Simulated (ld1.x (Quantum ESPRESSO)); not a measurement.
# A TM potential for Mn, from input to tests

Do these settings give a usable potential? It is generated, then checked for transferability, scattering, ghosts and hardness.

The numbers are computed with ld1.x (Quantum ESPRESSO) 7.5 (PBEsol, scalar-relativistic, spin-unpolarised reference atom).

**1. Settings**

The settings as typed:

- element: manganese (Mn, Z = 25)
- type: norm-conserving Troullier–Martins (Kleinman–Bylander form)
- frozen core: [Ar]
- valence charge: 7
- reference configuration: 3d5 4s2 4p0
- partial waves: 4s (bound): rc 1.80 bohr; 4p (bound, empty): rc 3.30 bohr; 3d (bound): rc 1.46 bohr
- local potential: all-electron potential smoothed inside 2.42 bohr (lloc = -1)
- core correction: not asked for

The outer shells as boxes (Hund's rule for the drawing; the calculation is spin-unpolarised):

```
[Ar] core
3d [↑ ][↑ ][↑ ][↑ ][↑ ]
4s [↑↓]
4p [  ][  ][  ]
```

An earlier all-electron run gives the scale for the radii.

All-electron outer shells of the reference configuration (PBEsol, scalar-relativistic, ld1.x):

```csv
shell,level (eV),outermost node (bohr),outermost maximum (bohr)
3s,-85.64,0.34,0.74
3p,-54.48,0.31,0.75
3d,-6.79,–,0.76
4s,-5.12,1.05,2.51
4p,-1.35,1.16,3.38
```

**2. Generating the potential**

Mn.in

```
 &input
   title='Mn', zed=25., rel=1, dft='PBESOL', iswitch=3,
   config='[Ar] 3d5 4s2 4p0',
   nld=3, rlderiv=3.60, eminld=-2.0, emaxld=5.0, deld=0.02
 /
 &inputp
   pseudotype=2, tm=.true., lloc=-1, rcloc=2.42,
   nlcc=.false.,
   file_pseudopw='Mn.UPF', file_wfcaegen='ae.wfc', file_wfcncgen='nc.wfc', file_beta='beta', file_chi='chi'
 /
3
4S  1  0   2.00   0.00  1.80  1.80  0.0
4P  2  1   0.00   0.00  3.30  3.30  0.0
3D  3  2   5.00   0.00  1.46  1.46  0.0
 &test
   configts(1)='3d5 4s2 4p0'
 /
```

Run with:

```
$ ld1.x < Mn.in > Mn.out
```

Output in Mn.out (without the banner and most projector matrices):

```text
     Program LD1 v.7.5
     --------------------------- All-electron run ----------------------------

     Mn
     scalar relativistic calculation

     atomic number is 25.00
     dft =PBESOL   lsd =0 sic =0 latt =0  beta=0.20 tr2=1.0E-14
     Exchange-correlation= PBESOL
                           (   1   4  10   8   0   0   0)
     mesh =1187 r(mesh) = 100.09544 a.u. xmin = -7.00 dx = 0.01250
     1 Ry =  13.60569312 eV, c = 137.03599908

     n l     nl                  e(Ry)          e(Ha)          e(eV)
     1 0     1S 1( 2.00)      -472.0547      -236.0274     -6422.6318
     2 0     2S 1( 2.00)       -54.6174       -27.3087      -743.1073
     2 1     2P 1( 6.00)       -46.2864       -23.1432      -629.7589
     3 0     3S 1( 2.00)        -6.2947        -3.1474       -85.6441
     3 1     3P 1( 6.00)        -4.0044        -2.0022       -54.4824
     3 2     3D 1( 5.00)        -0.4993        -0.2497        -6.7940
     4 0     4S 1( 2.00)        -0.3766        -0.1883        -5.1246
     4 1     4P 1( 0.00)        -0.0990        -0.0495        -1.3473

     final scf error:  8.7E-15 reached in  28 iterations

     Etot =   -2314.330920 Ry,   -1157.165460 Ha,  -31488.076280 eV

     Ekin =    2339.588539 Ry,    1169.794269 Ha,   31831.723693 eV
     Encl =   -5527.166570 Ry,   -2763.583285 Ha,  -75200.932189 eV
     Eh   =     974.781424 Ry,     487.390712 Ha,   13262.576924 eV
     Exc  =    -101.534313 Ry,     -50.767157 Ha,   -1381.444708 eV

     normalization and overlap integrals

     s(1S/1S) =  1.000000  <r> =   0.0609  <r2> =    0.0050  r(max) =   0.0400
     s(2S/2S) =  1.000000  <r> =   0.2797  <r2> =    0.0924  r(max) =   0.2331
     s(2P/2P) =  1.000000  <r> =   0.2473  <r2> =    0.0752  r(max) =   0.1885
     s(3S/3S) =  1.000000  <r> =   0.8522  <r2> =    0.8387  r(max) =   0.7361
     s(3P/3P) =  1.000000  <r> =   0.9048  <r2> =    0.9664  r(max) =   0.7547
     s(3D/3D) =  1.000000  <r> =   1.2237  <r2> =    2.0297  r(max) =   0.7642
     s(4S/4S) =  1.000000  <r> =   3.0808  <r2> =   11.0264  r(max) =   2.5058
     s(4P/4P) =  1.000000  <r> =   4.4782  <r2> =   24.1204  r(max) =   3.3825

     ------------------------ End of All-electron run ------------------------

     --------------------- Generating NC pseudopotential ---------------------

      Generating local potential from pseudized AE potential:
      Matching radius rcloc =   2.4200

      Local pseudo, rcloc= 2.414 Estimated cut-off energy=     4.15 Ry

      Wfc   4S  rcut= 1.788  Using Troullier-Martins method

      Wfc   4P  rcut= 3.341  Using Troullier-Martins method

      Wfc   3D  rcut= 1.464  Using Troullier-Martins method

     ------------------- End of pseudopotential generation -------------------

     [... the all-electron block is printed once more ...]


     Computing logarithmic derivative in   3.57832
     Message from routine run_pseudo:
     Warning: convergence not achieved
     Computing logarithmic derivative in   3.57832
     Computing the partial wave expansion
     R is outside the sphere for l=    0 j= 0.00
     R is outside the sphere for l=    1 j= 0.00
     R is outside the sphere for l=    2 j= 0.00

     ---------------------- Testing the pseudopotential ----------------------

     Mn
     scalar relativistic calculation

     atomic number is 25.00   valence charge is  7.00
     dft =PBESOL   lsd =0 sic =0 latt =0  beta=0.20 tr2=1.0E-14
     mesh =1187 r(mesh) = 100.09544 xmin = -7.00 dx = 0.01250

     n l     nl             e AE (Ry)        e PS (Ry)    De AE-PS (Ry)
     3 2     3D   1( 5.00)       -0.49935       -0.49935        0.00000
     1 0     4S   1( 2.00)       -0.37665       -0.37665       -0.00000
     2 1     4P   1( 0.00)       -0.09902       -0.09902        0.00000

     eps = 1.8E-12  iter =201

     Etot =   -2314.330920 Ry,   -1157.165460 Ha,  -31488.076280 eV
     Etotps =   -28.813764 Ry,     -14.406882 Ha,    -392.031236 eV

     Ekin =      51.127752 Ry,      25.563876 Ha,     695.628497 eV
     Encl =     -63.589480 Ry,     -31.794740 Ha,    -865.178952 eV
     Ehrt =      27.384924 Ry,      13.692462 Ha,     372.590866 eV
     Ecxc =      -6.026692 Ry,      -3.013346 Ha,     -81.997320 eV
     Epseu=     -37.710268 Ry,     -18.855134 Ha,    -513.074328 eV

     ---------------------- End of pseudopotential test ----------------------
```

Wall time 3 s (1 thread of Neoverse-V1, shared host). (Generation and the later configuration tests together.)

Partial waves on a coarse radial grid (AE all-electron, PS pseudo):

```
r (bohr)    4s AE   4s PS
   0.165   0.1568  0.0467
   0.330   0.0068  0.0886
   0.495  -0.2137  0.1220
   0.660  -0.2697  0.1464
   0.825  -0.1946  0.1657
   0.990  -0.0584  0.1881
   1.155   0.0913  0.2230
   1.320   0.2298  0.2789
   1.485   0.3470  0.3563
   1.650   0.4404  0.4407
   1.815   0.5111  0.5111
   1.980   0.5616  0.5616
   2.145   0.5949  0.5949
   2.310   0.6138  0.6138
   2.475   0.6210  0.6210
   2.640   0.6186  0.6186
   2.805   0.6086  0.6086
   2.970   0.5926  0.5926
   3.135   0.5722  0.5722
   3.300   0.5485  0.5485
   3.465   0.5225  0.5225
   3.630   0.4950  0.4950
   3.795   0.4667  0.4667
   3.960   0.4383  0.4383
   4.125   0.4100  0.4100
   4.290   0.3824  0.3824
```

**3. Transferability test**

Mn.test.in

```
 &input
   title='Mn', zed=25., rel=1, dft='PBESOL', iswitch=2,
   config='[Ar] 3d5 4s2 4p0'
 /
 &test
   file_pseudo='Mn.UPF', nconf=8,
   configts(1)='3d5 4s2 4p0',
   configts(2)='3d5 4s1 4p0',
   configts(3)='3d5 4s0 4p0',
   configts(4)='3d4 4s0 4p0',
   configts(5)='3d6 4s1 4p0',
   configts(6)='3d3 4s0 4p0',
   configts(7)='3d5 4s1 4p1',
   configts(8)='3d4 4s2 4p1'
 /
```

Run with:

```
$ ld1.x < Mn.test.in > Mn.test.out
```

Mn.test.out, the pseudopotential blocks, each with the warnings that came before it:

```text
     Warning: convergence not achieved
     ---------------------- Testing the pseudopotential ----------------------

     Mn
     scalar relativistic calculation

     atomic number is 25.00   valence charge is  7.00
     dft =PBESOL   lsd =0 sic =0 latt =0  beta=0.20 tr2=1.0E-14
     mesh =1187 r(mesh) = 100.09544 xmin = -7.00 dx = 0.01250

     n l     nl             e AE (Ry)        e PS (Ry)    De AE-PS (Ry)
     3 2     3D   1( 5.00)       -0.49935       -0.49935        0.00000
     1 0     4S   1( 2.00)       -0.37665       -0.37665       -0.00000
     2 1     4P   1( 0.00)       -0.09902       -0.09902        0.00000

     eps = 1.1E-12  iter =201

     Etot =   -2314.330920 Ry,   -1157.165460 Ha,  -31488.076280 eV
     Etotps =   -28.813764 Ry,     -14.406882 Ha,    -392.031236 eV

     Ekin =      51.127752 Ry,      25.563876 Ha,     695.628497 eV
     Encl =     -63.589480 Ry,     -31.794740 Ha,    -865.178952 eV
     Ehrt =      27.384924 Ry,      13.692462 Ha,     372.590866 eV
     Ecxc =      -6.026692 Ry,      -3.013346 Ha,     -81.997320 eV
     Epseu=     -37.710268 Ry,     -18.855134 Ha,    -513.074327 eV

     ---------------------- End of pseudopotential test ----------------------

     Warning: convergence not achieved
     ---------------------- Testing the pseudopotential ----------------------

     Mn
     [...]
     n l     nl             e AE (Ry)        e PS (Ry)    De AE-PS (Ry)
     3 2     3D   1( 5.00)       -1.09763       -1.09372       -0.00391
     1 0     4S   1( 1.00)       -0.87298       -0.87266       -0.00032
     2 1     4P   1( 0.00)       -0.52585       -0.52657        0.00072

     eps = 5.2E-12  iter =201

     Etot =   -2313.711153 Ry,   -1156.855577 Ha,  -31479.643927 eV
     Etotps =   -28.193980 Ry,     -14.096990 Ha,    -383.598637 eV
     dEtot_ae =       0.619766 Ry
     dEtot_ps =       0.619785 Ry,   Delta E=      -0.000018 Ry

     [...]
     ---------------------- End of pseudopotential test ----------------------

     ---------------------- Testing the pseudopotential ----------------------

     Mn
     [...]
     n l     nl             e AE (Ry)        e PS (Ry)    De AE-PS (Ry)
     3 2     3D   1( 5.00)       -1.78459       -1.77532       -0.00926  !
     1 0     4S   1( 0.00)       -1.41309       -1.40459       -0.00851  !
     2 1     4P   1( 0.00)       -1.00490       -1.00130       -0.00361

     eps = 6.8E-15  iter =  8

     Etot =   -2312.571083 Ry,   -1156.285542 Ha,  -31464.132484 eV
     Etotps =   -27.056774 Ry,     -13.528387 Ha,    -368.126167 eV
     dEtot_ae =       1.759837 Ry
     dEtot_ps =       1.756990 Ry,   Delta E=       0.002846 Ry

     [...]
     ---------------------- End of pseudopotential test ----------------------

     ---------------------- Testing the pseudopotential ----------------------

     Mn
     [...]
     n l     nl             e AE (Ry)        e PS (Ry)    De AE-PS (Ry)
     3 2     3D   1( 4.00)       -3.02539       -3.05734        0.03195  !
     1 0     4S   1( 0.00)       -2.19616       -2.20729        0.01113  !
     2 1     4P   1( 0.00)       -1.70098       -1.69696       -0.00402

     eps = 4.3E-15  iter =  7

     Etot =   -2310.183860 Ry,   -1155.091930 Ha,  -31431.652658 eV
     Etotps =   -24.660121 Ry,     -12.330061 Ha,    -335.518041 eV
     dEtot_ae =       4.147060 Ry
     dEtot_ps =       4.153643 Ry,   Delta E=      -0.006584 Ry

     [...]
     ---------------------- End of pseudopotential test ----------------------

     Warning: convergence not achieved
     ---------------------- Testing the pseudopotential ----------------------

     Mn
     [...]
     n l     nl             e AE (Ry)        e PS (Ry)    De AE-PS (Ry)
     3 2     3D   1( 6.00)       -0.24924       -0.24022       -0.00902  !
     1 0     4S   1( 1.00)       -0.30431       -0.30942        0.00511  !
     2 1     4P   1( 0.00)       -0.06519       -0.06846        0.00327

     eps = 1.1E-12  iter =201

     Etot =   -2314.357796 Ry,   -1157.178898 Ha,  -31488.441945 eV
     Etotps =   -28.832399 Ry,     -14.416200 Ha,    -392.284779 eV
     dEtot_ae =      -0.026876 Ry
     dEtot_ps =      -0.018635 Ry,   Delta E=      -0.008241 Ry

     [...]
     ---------------------- End of pseudopotential test ----------------------

     Warning: n=3, l=2 expected 0 nodes, found 1
     ---------------------- Testing the pseudopotential ----------------------

     Mn
     [...]
     n l     nl             e AE (Ry)        e PS (Ry)    De AE-PS (Ry)
     3 2     3D   1( 3.00)       -4.46030       -4.53883        0.07853  !
     1 0     4S   1( 0.00)       -3.08143       -3.27086        0.18943  !
     2 1     4P   1( 0.00)       -2.50771       -2.53886        0.03115  !

     eps = 3.1E-15  iter =  7

     Etot =   -2306.455933 Ry,   -1153.227966 Ha,  -31380.931622 eV
     Etotps =   -20.875655 Ry,     -10.437828 Ha,    -284.027756 eV
     dEtot_ae =       7.874987 Ry
     dEtot_ps =       7.938109 Ry,   Delta E=      -0.063122 Ry

     [...]
     ---------------------- End of pseudopotential test ----------------------

     Warning: convergence not achieved
     ---------------------- Testing the pseudopotential ----------------------

     Mn
     [...]
     n l     nl             e AE (Ry)        e PS (Ry)    De AE-PS (Ry)
     3 2     3D   1( 5.00)       -0.61356       -0.61354       -0.00002
     1 0     4S   1( 1.00)       -0.44865       -0.44804       -0.00061
     2 1     4P   1( 1.00)       -0.15564       -0.15560       -0.00004

     eps = 8.5E-12  iter =201

     Etot =   -2314.045442 Ry,   -1157.022721 Ha,  -31484.192156 eV
     Etotps =   -28.528520 Ry,     -14.264260 Ha,    -388.150283 eV
     dEtot_ae =       0.285478 Ry
     dEtot_ps =       0.285245 Ry,   Delta E=       0.000233 Ry

     [...]
     ---------------------- End of pseudopotential test ----------------------

     ---------------------- Testing the pseudopotential ----------------------

     Mn
     [...]
     n l     nl             e AE (Ry)        e PS (Ry)    De AE-PS (Ry)
     3 2     3D   1( 4.00)       -0.95585       -0.97093        0.01508  !
     1 0     4S   1( 2.00)       -0.52892       -0.52748       -0.00144
     2 1     4P   1( 1.00)       -0.19238       -0.18777       -0.00460

     eps = 6.5E-15  iter =141

     Etot =   -2313.755543 Ry,   -1156.877772 Ha,  -31480.247880 eV
     Etotps =   -28.227902 Ry,     -14.113951 Ha,    -384.060176 eV
     dEtot_ae =       0.575377 Ry
     dEtot_ps =       0.585862 Ry,   Delta E=      -0.010485 Ry

     [...]
     ---------------------- End of pseudopotential test ----------------------
```

Excitation and ionisation energies from 3d5 4s2 4p0, with the error of the potential. A star marks tests that logged a warning.

| valence configuration | charge | ΔE all-electron (eV) | error AE − PS (meV) |
| --- | --- | --- | --- |
| 3d5 4s1 4p0 * | +1 | 8.432 | -0.2 |
| 3d5 4s0 4p0 | +2 | 23.944 | +39 |
| 3d4 4s0 4p0 | +3 | 56.424 | -90 |
| 3d6 4s1 4p0 * | 0 | -0.366 | -112 |
| 3d3 4s0 4p0 * | +4 | 107.145 | -859 |
| 3d5 4s1 4p1 * | 0 | 3.884 | +3.2 |
| 3d4 4s2 4p1 | 0 | 7.828 | -143 |

**4. Does it scatter like the atom?**

Taken from the files of the generation run. The phase is arctan(r·u′/u) with u = r·R, unwrapped, with energies in Ry. A pole is an energy at which the radial function vanishes at the test radius. The pseudo phase is shifted by a multiple of π to meet the all-electron one at the reference energy. Levels narrower than the energy grid can be missing from the poles. The last column is the largest difference on the grid between −1 and +1 Ry.

| channel | radius (bohr) | reference (Ry) | poles AE | poles PS | window around the reference with phases within 0.05 rad (Ry) | largest difference near zero (rad) |
| --- | --- | --- | --- | --- | --- | --- |
| s | 3.58 | -0.38 | 0.17, 4.04 | 0.15, 1.89 | below 0.8 | 0.058 |
| p | 3.58 | -0.10 | 0.80, 4.76 | 0.77, 3.36 | below 1.4 | 0.012 |
| d | 3.58 | -0.50 | -0.47, 1.97 | -0.47, 2.14 | below 0.5 | 0.120 |

Phases (rad) along the scan:

```
E (Ry)    d AE    d PS    p AE    p PS
 -2.00   1.377   1.377   1.356   1.355
 -1.52   1.349   1.349   1.316   1.315
 -1.04   1.300   1.300   1.242   1.241
 -0.56   0.881   0.883   1.045   1.044
 -0.08  -1.942  -1.937  -0.227  -0.227
  0.40  -2.342  -2.307  -1.389  -1.393
  0.88  -3.942  -3.824  -1.593  -1.605
  1.36  -4.525  -4.484  -1.710  -1.749
  1.84  -4.684  -4.654  -1.866  -2.095
  2.32  -4.778  -4.743  -2.396  -4.150
  2.80  -4.879  -4.818  -4.095  -4.582
  3.28  -5.092  -4.920  -4.489  -4.699
  3.76  -6.418  -5.170  -4.606  -4.780
  4.24  -7.534  -6.601  -4.667  -4.889
  4.72  -7.714  -7.522  -4.709  -5.240
```

**5. Plane-wave convergence, by spherical Bessel functions**

This step uses the generator's waves and projectors in a separate script. Basis: spherical Bessel functions vanishing at 20 bohr, q² up to the cutoff; potential fixed at the reference.

All-electron valence levels (Ry): 4s -0.3766, 4p -0.0990, 3d -0.4994. The lowest levels of each channel (Ry) by cutoff; the last column sums, over occupied levels, occupation times the distance from the level at 400 Ry. A positive value at high cutoff is not a bound level.

```
cutoff (Ry)     s #1     p #1     d #1    f #1  Σ f·Δε (mRy)
          8  -0.3572  -0.0989   0.0565  0.1105        2818.0
         15  -0.3653  -0.0990   0.0562  0.1105        2800.2
         30  -0.3751  -0.0990   0.0547  0.1105        2773.6
         45  -0.3763  -0.0990   0.0049  0.1105        2521.9
         60  -0.3764  -0.0990  -0.3154  0.1105         920.2
         90  -0.3766  -0.0990  -0.4917  0.1105          38.5
        110  -0.3766  -0.0990  -0.4988  0.1105           2.9
        140  -0.3766  -0.0990  -0.4992  0.1105           1.0
        160  -0.3766  -0.0990  -0.4992  0.1105           0.8
        200  -0.3766  -0.0990  -0.4993  0.1105           0.3
        400  -0.3766  -0.0990  -0.4994  0.1105           0.0
```

The sum stays within 10 mRy from 110 Ry and within 1 mRy from 160 Ry. The sum leaves out empty levels, which can need more. Ghost test: no level below the all-electron spectrum of its channel (s, p, d, f tested).

**6. Results**

| quantity | value |
| --- | --- |
| cutoffs for 10 and 1 mRy, occupied levels | 110 Ry and 160 Ry |
| bound ghosts | none found |
| largest test error (AE − PS) | -859 meV, for 3d3 4s0 4p0 (one of 5 tests with a warning) |
| largest phase difference near zero energy, channels read | 0.120 rad |

In words: The worst unpolarised test, 3d3 4s0 4p0, is off by 859 meV on 107.1 eV; by total energies transferability rates as poor. That test lies far up in energy; among those under 40 eV, nearer to bonding, the largest error is 143 meV. By its cutoff, 110 Ry for the looser tolerance, it is hard. The slowest occupied level is 3d: taken alone it needs 110 Ry to come within 1 mRy, against 40 Ry for 4s. It is free of bound ghosts as far as tested. Of the channels read, d scatters worst near zero energy, by up to 0.12 rad. In the s channel the atom's pole at 4.04 Ry sits lower, at 1.89 Ry, in the pseudo curve.
